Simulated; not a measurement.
# TiW2N3: properties of a relaxed candidate

The task, for TiW2N3: compute bands, density of states and charges, tighten the relaxation, compute its phonons and get its elastic tensor.

Method: DFT PBE, scalar-relativistic, plane waves, PAW.

1 further run of the same task is left out (set aside as unsound or not needed).

## (1) The structure to begin with

Symmetry: P-62m, No. 189, hexagonal system. The conventional cell has a = 4.974 Å, b = 4.974 Å, c = 2.814 Å, α = 90.00°, β = 90.00°, γ = 120.00°. Ti (site symmetry -62m) is surrounded by 6 N at 2.17 Å. W (site symmetry -6) has 6 N at 2.18 Å as nearest neighbours. N (site symmetry m2m) is surrounded by 2 Ti at 2.17 Å and 4 W at 2.18 Å.

As a file:

```xyz
6
Lattice="4.9744 0.0000 0.0000 -2.4872 4.3080 0.0000 0.0000 0.0000 2.8144" Properties=species:S:1:pos:R:3 pbc="T T T"
Ti    0.0000    0.0000    1.4072
W     2.4872    1.4360    1.4072
W     0.0000    2.8720    1.4072
N     3.3208    0.0000    0.0000
N     0.8268    1.4321    0.0000
N    -1.6604    2.8759    0.0000
```

It is the end of an earlier relaxation with the same method, from a generated guess; it is a trial structure. At a tolerance of 0.05 Å it has space group P-62m (No. 189); it has 10.05 Å³/atom, an uncorrected energy of -0.74 eV/atom over the elements.

## (2) Electronic structure at the relaxed geometry

Input file input.yaml:

```yaml
crystal:
  lattice:
    - [4.9744196388, 0.0, 0.0]
    - [-2.4872098194, 4.3079737763, 0.0]
    - [0.0, 0.0, 2.8143650522]
  atoms:
    - { symbol: Ti, position: [0.0, 0.0, 0.5] }
    - { symbol: W, position: [0.6666666667, 0.3333333333, 0.5] }
    - { symbol: W, position: [0.3333333333, 0.6666666667, 0.5] }
    - { symbol: "N", position: [0.6675789703, 0.0, 0.0] }
    - { symbol: "N", position: [0.3324210297, 0.3324210297, 0.0] }
    - { symbol: "N", position: [0.0, 0.6675789703, 0.0] }
basis:
  ecutwfc: 420
kpoints:
  mp_grid: { grid: [12, 12, 14] }
  band_path:
    path:
      - [[0.0, 0.0, 0.0], [0.5, 0.0, 0.0], [0.33333333, 0.33333333, 0.0], [0.0, 0.0, 0.0], [0.0, 0.0, 0.5], [0.5, 0.0, 0.5], [0.33333333, 0.33333333, 0.5], [0.0, 0.0, 0.5]]
      - [[0.5, 0.0, 0.5], [0.5, 0.0, 0.0]]
      - [[0.33333333, 0.33333333, 0.5], [0.33333333, 0.33333333, 0.0]]
    npoints: 14
hamiltonian:
  xc: pbe
scf:
  occupations: { method: gaussian, width: 0.1 }
  n_extra_bands: 15
output:
  forces: true
  stress: true
  eigenvalues: true
  populations: true
  dos: { projected: true, de: 0.02, nscf_kmesh: { grid: [15, 15, 17] } }
  bader: true
  write_density: true
  write_potential: true
  elf: true
  volumetric_format: npy
```

Command:

```sh
> dft run input.yaml --threads 1 --pin off --max-ram 2560MiB --backend cpu --events-out ev --progress --plain --runs-dir out
```

Output:

```text
Warning: RAYON_NUM_THREADS=1 ignored (pool sized by the plan → 1); use --threads N
scf.n_extra_bands = 15 over 28 filled bands (N_el = 55.0): the run solves 43 bands
Engine: dft, aarch64-unknown-linux-gnu
Pseudopotentials: kind: paw
Pseudopotential: Ti, paw, valence charge 12, recommended cutoff 420 eV (normal), Ti.paw
Pseudopotential: W, paw, valence charge 14, recommended cutoff 420 eV (normal), W.paw
Pseudopotential: N, paw, valence charge 5, recommended cutoff 420 eV (normal), N.paw
Functional definition: PBE
  parameter kappa = 0.804
  parameter beta = 0.06672455060314922
  exchange = pbe_x(kappa = kappa, mu = beta*pi^2/3)
  correlation = pbe_c(beta = beta)
Crystal: 6 atoms, lattice volume = 60.311 Å³
Basis set: ecut = 420 eV, 1191 PW (Γ), exchange–correlation on 72×72×40 points (8 copies of the dense FFT grid, shifted against one another)
Bands: 43, of which v1, the nominal top of the filled ones, is band 28 counted from 1 (27 counted from 0)
Symmetry: 12 space group operations
Space group: P-62m (ITA 189), of the structure as read, at distance tolerance 3.9e-5 Å
k-points: 152 of 2016 (time reversal used)
Non-local potential: Ti, projectors of the file, l = 0: 3, l = 1: 2, l = 2: 3, l = 3: 1
Non-local potential: W, projectors of the file, l = 0: 3, l = 1: 2, l = 2: 2, l = 3: 1
Non-local potential: N, projectors of the file, l = 0: 2, l = 1: 2, l = 2: 1
PAW form: soft (Blöchl's): semilocal exchange-correlation on the pseudo side does not see the compensation charge
PAW one-centre angular grid: Ti, 590 points (default); XC on 64 Gauss nodes
PAW one-centre angular grid: W, 590 points (default); XC on 64 Gauss nodes
PAW one-centre angular grid: N, 110 points (default); XC on 64 Gauss nodes
Initial density: superposition of atomic densities (neutral atoms: chi_scale 0, normalization atom), corrected by the library's trained network
Initial wavefunctions: pseudopotential atomic-orbital guess
Functional: x = pbe(κ = 0.804, μ = 0.2195149727645171), c = pbe(β = 0.06672455060314922)
SCF iter   1: F=—  HF=-24425.861058 eV  |F-HF|=—  |Δ(HF+E_count)|=         —  Δρ=2.43e-2  dr2=6.55e-1  ethr=1.77e-3  ⟨swp⟩=5.5  Hψ=27553  notcnv=0  defer=80
preconditioner: auto → Kerker (q_TF=auto, 2.687 Å⁻¹)  [metal: Δε(μ)=0.022 eV  Ē_g=11.690 eV  σ=0.100 eV  W_gap=0.12  n_scr=26 (ndim 8)  ℏωp=26.6 eV  f_vac=0.000  D(μ)=2.10/eV (n_scr^D=8)]
SCF iter   2: F=—  HF=-24425.816448 eV  |F-HF|=—  |Δ(HF+E_count)|=   4.46e-2  Δρ=1.37e-2  dr2=2.38e-1  ethr=1.19e-3  ⟨swp⟩=2.0  Hψ=8794  notcnv=0  defer=618
SCF iter   3: F=—  HF=-24425.789954 eV  |F-HF|=—  |Δ(HF+E_count)|=   2.65e-2  Δρ=1.85e-3  dr2=5.65e-3  ethr=4.32e-4  ⟨swp⟩=2.0  Hψ=6841  notcnv=0  defer=719
SCF iter   4: F=—  HF=-24425.788949 eV  |F-HF|=—  |Δ(HF+E_count)|=   1.00e-3  Δρ=3.89e-4  dr2=9.18e-5  ethr=1.03e-5  ⟨swp⟩=2.0  Hψ=6631  notcnv=0  defer=719
SCF iter   5: F=—  HF=-24425.788950 eV  |F-HF|=—  |Δ(HF+E_count)|=   1.09e-6  Δρ=1.02e-4  dr2=5.96e-6  ethr=1.67e-7  ⟨swp⟩=2.1  Hψ=8384  notcnv=0  defer=1092
SCF iter   6: F=—  HF=-24425.788950 eV  |F-HF|=—  |Δ(HF+E_count)|=   2.06e-7  Δρ=2.21e-5  dr2=2.41e-7  ethr=1.08e-8  ⟨swp⟩=2.1  Hψ=7564  notcnv=0  defer=1092
SCF iter   7: F=-24425.788950 eV  HF=-24425.788950 eV  |F-HF|=6.11e-10  |Δ(HF+E_count)|=   6.97e-8  Δρ=4.02e-6  dr2=8.34e-9  ethr=1.82e-10  ⟨swp⟩=13.6  Hψ=40660  notcnv=0
SCF 1 converged in 7 iterations: F = -24425.788950 eV  dr2 = 8.34e-9
NSCF: frozen V_eff on 129 k-points
NSCF: frozen V_eff on 243 k-points
SCF converged after 7 iterations
Free energy (F): -24425.788950 eV
Harris-Foulkes:  -24425.788950 eV  (|F-HF|=6.11e-10)
Internal energy: -24425.777650 eV  (E = F + TS)
E sigma→0 (E₀):  -24425.783300 eV
Entropy (-TS):   -0.011301 eV (-1.883 meV/atom)
Fermi energy:    20.831543 eV
--- Per-component energies (eV) ---
  E_band       = -192.120403
  E_kinetic    = 1573.640945
  E_local      = -2213.886182  (includes V_loc(G=0)·N_el)
  E_nonlocal   = 142.032762
  E_hartree    = 808.732128
  E_xc         = -815.375357
  E_vxc        = -834.012777  (∫ρ·V_xc dr)
  E_paw        = -18553.604851  (= ΣΔE_a)
  E_vpaw       = -477.360177  (= ΣTr[D̂ρ^β])
  E_aug_tail   = 0.000289  (compensation charges beyond the density's cutoff)
  E_ewald      = -5367.317384
  E_smearing   = -0.011301  (= −TS)
  E_closure    = 0.000000  (closes the sum)
  Σ components = -24425.788950   (vs F -24425.788950, Δ=0.00e0)
--- Forces (eV/Å), atoms counted from 1 ---
  atom   1  Ti     0.00000000     0.00000000     0.00000000
  atom   2  W      0.00000000     0.00000000     0.00000000
  atom   3  W      0.00000000    -0.00000000     0.00000000
  atom   4  N      0.00166581    -0.00000000     0.00000000
  atom   5  N     -0.00083291    -0.00144264     0.00000000
  atom   6  N     -0.00083291     0.00144264     0.00000000
  max |Σ_I F_I| component: 3.73e-17 eV/Å
--- Stress (GPa, compression-positive) ---
        0.004162       0.000000       0.000000
        0.000000       0.004162       0.000000
        0.000000       0.000000       0.005866
  P = ⅓ Tr σ = 0.0047 GPa (0.047 kbar)
--- Band table (eV; the first three rows and the last of 152) ---
  k-point 0: bands = ["-54.8212", "-54.7701", "-36.7704", "-19.2708", "-19.2708", "-18.9681", "-18.8738", "-18.8522", "-18.8522", "-13.0864", "-13.0864", "-12.8945", "2.0736", "4.7468", "4.7468", "11.6500", "13.0551", "14.0117", "14.0117", "14.7967", "14.7967", "15.3886", "15.3886", "15.7913", "17.1505", "19.9276", "19.9276", "20.3740", "20.3740", "20.7518", "21.5191", "21.9276", "21.9276", "22.7008", "22.7008", "22.9946", "23.1586", "23.1586", "26.2428", "26.2428", "32.3977", "32.3977", "32.6984"]
  k-point 1: bands = ["-54.8189", "-54.7679", "-36.7671", "-19.2648", "-19.2648", "-19.0100", "-18.9118", "-18.8478", "-18.8478", "-13.0821", "-13.0821", "-12.9230", "2.1753", "4.7272", "4.7272", "11.8315", "13.1897", "13.8311", "13.8311", "14.7165", "14.7165", "15.4062", "15.4237", "15.4237", "17.4407", "19.5447", "19.5447", "20.8445", "20.9821", "20.9821", "21.5966", "22.0129", "22.0129", "22.2701", "22.2701", "23.1689", "23.5575", "23.5575", "26.1196", "26.1196", "32.4014", "32.4014", "32.4616"]
  k-point 2: bands = ["-54.8125", "-54.7617", "-36.7581", "-19.2480", "-19.2480", "-19.1260", "-19.0172", "-18.8352", "-18.8352", "-13.0701", "-13.0701", "-13.0020", "2.4673", "4.6706", "4.6706", "12.3512", "13.3941", "13.3941", "13.5601", "14.4746", "14.4746", "14.5918", "15.5242", "15.5242", "18.0627", "19.2583", "19.2583", "21.1232", "21.2274", "21.2274", "21.8192", "22.1229", "22.1229", "22.5933", "22.5933", "23.6342", "23.8728", "23.8728", "25.8078", "25.8078", "31.8362", "32.3389", "32.3389"]
  k-point 151: bands = ["-54.7504", "-54.7504", "-36.7052", "-19.6863", "-19.6863", "-19.1961", "-18.9583", "-18.9583", "-18.7013", "-13.4509", "-13.0013", "-13.0013", "4.1178", "4.4035", "4.4035", "12.2896", "12.2896", "12.5670", "14.0464", "14.0464", "14.0733", "14.1370", "15.2594", "15.2594", "18.4287", "18.4287", "18.4300", "22.2340", "22.4451", "22.4451", "23.0204", "23.1643", "23.1643", "23.6493", "23.9403", "23.9403", "25.1408", "25.1408", "25.5651", "29.8903", "29.8903", "31.1076", "32.0544"]
--- Löwdin populations: 6 sites ---
  site symbol       q [e]
     0     Ti     11.3263
     1      W     13.1599
     2      W     13.1599
     3      N      5.6899
     4      N      5.6899
     5      N      5.6899
  spilling = 0.005167 (of n_electrons = 55.000000)
--- Bader charges: 6 sites ---
  site symbol  charge [e]  shift [e]
     0     Ti      1.5678     0.0002
     1      W      1.4247     0.0031
     2      W      1.4248     0.0031
     3      N     -1.4724     0.0020
     4      N     -1.4724     0.0020
     5      N     -1.4724     0.0020
  estimated error of the sums over rays = 5.9e-4 e
```

Wall time 2.6 min (1 thread of Arm Neoverse V2, shared host); peak memory 0.65 GiB.

By site:

| atom | Löwdin electrons | Bader charge (e) | Bader volume (Å³) |
| --- | --- | --- | --- |
| Ti1 | 11.33 | +1.57 | 8.1 |
| W2 | 13.16 | +1.42 | 12.0 |
| W3 | 13.16 | +1.42 | 12.0 |
| N4 | 5.69 | -1.47 | 9.4 |
| N5 | 5.69 | -1.47 | 9.4 |
| N6 | 5.69 | -1.47 | 9.4 |

The Löwdin counts miss 0.28 of the 55 electrons, which the atomic orbitals do not span, so they are no charges.

bands.tsv at the labelled points (eV, zero at the Fermi level; the bands nearest the Fermi level):

```
point  band 24  band 25  band 26  band 27  band 28  band 29  band 30  band 31
    Γ    -5.04    -3.68    -0.90    -0.90    -0.46    -0.46    -0.08     0.69
    M    -4.35    -4.06    -3.94    -2.69     0.43     0.70     0.70     1.20
    K    -4.51    -4.07    -4.07    -2.95     0.99     1.32     1.32     1.38
    Γ    -5.04    -3.68    -0.90    -0.90    -0.46    -0.46    -0.08     0.69
    A    -4.48    -2.09    -2.09    -0.79    -0.79     1.16     1.88     1.88
    L    -4.84    -3.09    -2.46    -1.48     0.89     1.32     1.83     2.08
    H    -5.57    -2.40    -2.40    -2.40     1.40     1.61     1.61     2.19
    A    -4.48    -2.09    -2.09    -0.79    -0.79     1.16     1.88     1.88
    L    -4.84    -3.09    -2.46    -1.48     0.89     1.32     1.83     2.08
    M    -4.35    -4.06    -3.94    -2.69     0.43     0.70     0.70     1.20
    H    -5.57    -2.40    -2.40    -2.40     1.40     1.61     1.61     2.19
    K    -4.51    -4.07    -4.07    -2.95     0.99     1.32     1.32     1.38
```

Counts of states by energy window (eV from the Fermi level), total and by projection:

```csv
from,to,total,Ti 3d,W 5d,N 2p
-8,-7,2.70,0.12,0.78,1.59
-7,-6,4.12,0.19,1.11,2.59
-6,-5,4.82,0.35,1.07,3.19
-5,-4,1.88,0.17,0.44,1.21
-4,-3,1.04,0.16,0.50,0.33
-3,-2,3.66,0.84,2.14,0.39
-2,-1,1.04,0.28,0.52,0.16
-1,0,1.01,0.34,0.58,0.05
0,1,2.98,0.69,1.77,0.37
1,2,5.13,1.82,2.20,0.72
2,3,7.38,2.70,2.94,0.96
3,4,4.35,1.10,1.88,1.03
4,5,2.98,0.52,1.16,1.00
5,6,1.10,0.10,0.28,0.38
```

Below -8 eV lie 35 or so more states.

Density in a lattice plane of the grid's cell (edges 4.97 and 4.97 Å, at 0.500 of the third edge), which holds Ti and W.

Ten even steps from '0' (0.24 e/Å³) to '9' (10.09 e/Å³):
```
863100000000000000001478
531000000000000000001356
100000000111100000000122
000000012333100000000000
000000234543200000000000
000002444443100000000000
000013444442100000000000
000024555431000000000000
000023443210000000000000
000011221000000012211000
000000000000001234432000
000000000000013455542000
000000000000124444431000
000000000000134444420000
000000000000234543200000
000000000000133321000000
122100000000111100000000
565310000000000000000013
897410000000000000000136
996300000000000000000369
```
Columns run along the first of these edges and rows up along the second, over one cell in 24 and 20 even steps from the bottom left corner. Atoms in the plane (fractional): Ti at (0.00, 0.00), W at (0.67, 0.33), W at (0.33, 0.67).

ELF in the same plane.

Ten even steps from '0' (0.00) to '9' (0.74):
```
368633688754321111126862
775225665544321222137877
631234456777532232235787
111233579999853454323432
112225897789854566432211
111248962379755787643211
111379721488656888653221
222489756996457875432211
333589999864466555543212
444578876433444578886323
665455432222346899998535
886543211222369865798546
987543211112588412797558
865322111124797326885578
432211112225898789854566
234321112335899997434542
678752124445677643233224
778863246655443221221258
326863358876432211112586
017853479876432211114872
```
Columns run along the first of these edges and rows up along the second, over one cell in 24 and 20 even steps from the bottom left corner. Atoms in the plane (fractional): Ti at (0.00, 0.00), W at (0.67, 0.33), W at (0.33, 0.67).

Both are smooth fields of the valence electrons: close to the nuclei they are not physical.

The highest ELF values outside the cores: 0.86 beside N, off the lines to its neighbours, 0.7 Å from N; 0.81 in the shell around N, 0.7 Å from N; 0.68 between the atoms, 1.6 Å from W.

## (3) Changed: mp_grid.shift [0.5, 0.5, 0.5], xc revpbe, ecutwfc left out

Input file input.yaml:

```yaml
crystal:
  lattice:
    - [4.9744196388, 0.0, 0.0]
    - [-2.4872098194, 4.3079737763, 0.0]
    - [0.0, 0.0, 2.8143650522]
  atoms:
    - { symbol: Ti, position: [0.0, 0.0, 0.5] }
    - { symbol: W, position: [0.6666666667, 0.3333333333, 0.5] }
    - { symbol: W, position: [0.3333333333, 0.6666666667, 0.5] }
    - { symbol: "N", position: [0.6675789703, 0.0, 0.0] }
    - { symbol: "N", position: [0.3324210297, 0.3324210297, 0.0] }
    - { symbol: "N", position: [0.0, 0.6675789703, 0.0] }
kpoints:
  mp_grid: { grid: [12, 12, 14], shift: [0.5, 0.5, 0.5] }
hamiltonian:
  xc: revpbe
scf:
  occupations: { method: gaussian, width: 0.1 }
output:
  forces: true
  eigenvalues: true
  stress: true
```

Command:

```sh
> dft run input.yaml --threads 1 --pin off --max-ram 2560MiB --backend cpu --events-out ev --progress --plain --runs-dir out
```

Output (excerpt; [...] marks lines left out):

```text
Warning: crystal.symmetry: narrowed to the stabiliser of the k-point mesh — unitary ops 12 → 4; excluded 8 operations that carry a point of the 12×12×14 mesh (shift [0.5, 0.5, 0.5]) off the mesh (the run samples exactly the mesh kpoints.mp_grid names, as under crystal.symmetry.detect: [...]
Warning: RAYON_NUM_THREADS=1 ignored (pool sized by the plan → 1); use --threads N
[...]
[... 3 set-up lines as earlier in the session ...]
[...]
Fermi energy:    20.921730 eV
[...]
--- Forces (eV/Å), atoms counted from 1 ---
  atom   1  Ti    -0.00145108    -0.00251334     0.00000000
  atom   2  W     -0.00295351     0.00197722     0.00000000
  atom   3  W      0.00318908    -0.00156920     0.00000000
  atom   4  N      0.00265242     0.00107049     0.00000000
  atom   5  N     -0.00103782    -0.00179756     0.00000000
  atom   6  N     -0.00039913     0.00283231     0.00000000
[...]
--- Stress (GPa, compression-positive) ---
        3.209713      -0.032318       0.000000
       -0.032318       3.172396       0.000000
        0.000000       0.000000       4.414587
  P = ⅓ Tr σ = 3.5989 GPa (35.989 kbar)
--- Band table (eV; the first three rows and the last of 294) ---
[...]
```

It took 48 s on 1 thread of Arm Neoverse V2, shared host; peak memory 0.67 GiB.

| run | ending | energy change | pressure (GPa) | gap (eV) | force (eV/Å) | cycles | time |
| --- | --- | --- | --- | --- | --- | --- | --- |
| step 2 | converged | - | 0.0 | 0.00 | 0.00 | 7 | 2.6 min |
| variant | converged | not comparable | 3.6 | 0.00 | 0.00 | 7 | 48 s |

After a change of functional the difference of the totals has no physical meaning; the pressure goes from 0.0 to 3.6 GPa. The k-point mesh changed too.

[end of part 1 of 4]
